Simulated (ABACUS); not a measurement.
Input of an ABACUS 3.10.1 run:

INPUT

```
INPUT_PARAMETERS
suffix              WS
calculation         scf
basis_type          pw
pseudo_dir          ./
symmetry            1
dft_functional      pbe
ecutwfc             74
pseudo_rcut         7
nspin               1
nbands              14
ks_solver           dav
smearing_method     fd
smearing_sigma      0.00367493
scf_thr             1e-08
scf_nmax            100
mixing_type         broyden
mixing_beta         0.7
cal_force           1
cal_stress          1
kpar                4
```

The input STRU:

```
ATOMIC_SPECIES
W 183.8400 W.upf
S 32.0600 S.upf

LATTICE_CONSTANT
1.8897261246

LATTICE_VECTORS
3.4448484800 0.0000000000 0.0000000000
0.0000000000 3.4448484800 0.0000000000
0.0000000000 0.0000000000 3.4448484800

ATOMIC_POSITIONS
Direct

W
0.0
1
0.5000000000 0.5000000000 0.5000000000 1 1 1

S
0.0
1
0.0000000000 0.0000000000 0.0000000000 1 1 1
```

KPT

```
K_POINTS
0
Gamma
8 8 8 0 0 0
```

Potentials or basis: PseudoDojo NC SR 0.4.1 PBE standard, plane waves.

Run with:

```console
$ OMP_NUM_THREADS=1 mpirun -np 4 abacus > log
```

Estimate the pressure.

-35.6 GPa.

Predict the band gap on the k mesh.

none (metal or under the smearing width).

Caveat: the pressure on the cell as given is tens of GPa. The run has no spin-orbit coupling, so splittings on W are missing.

The PBE single point behind this (2 atoms in its input) took 2.8 s (wall time) on 4 MPI ranks of AMD EPYC 9R45 (Zen 5). The host was shared, so the time is rough.
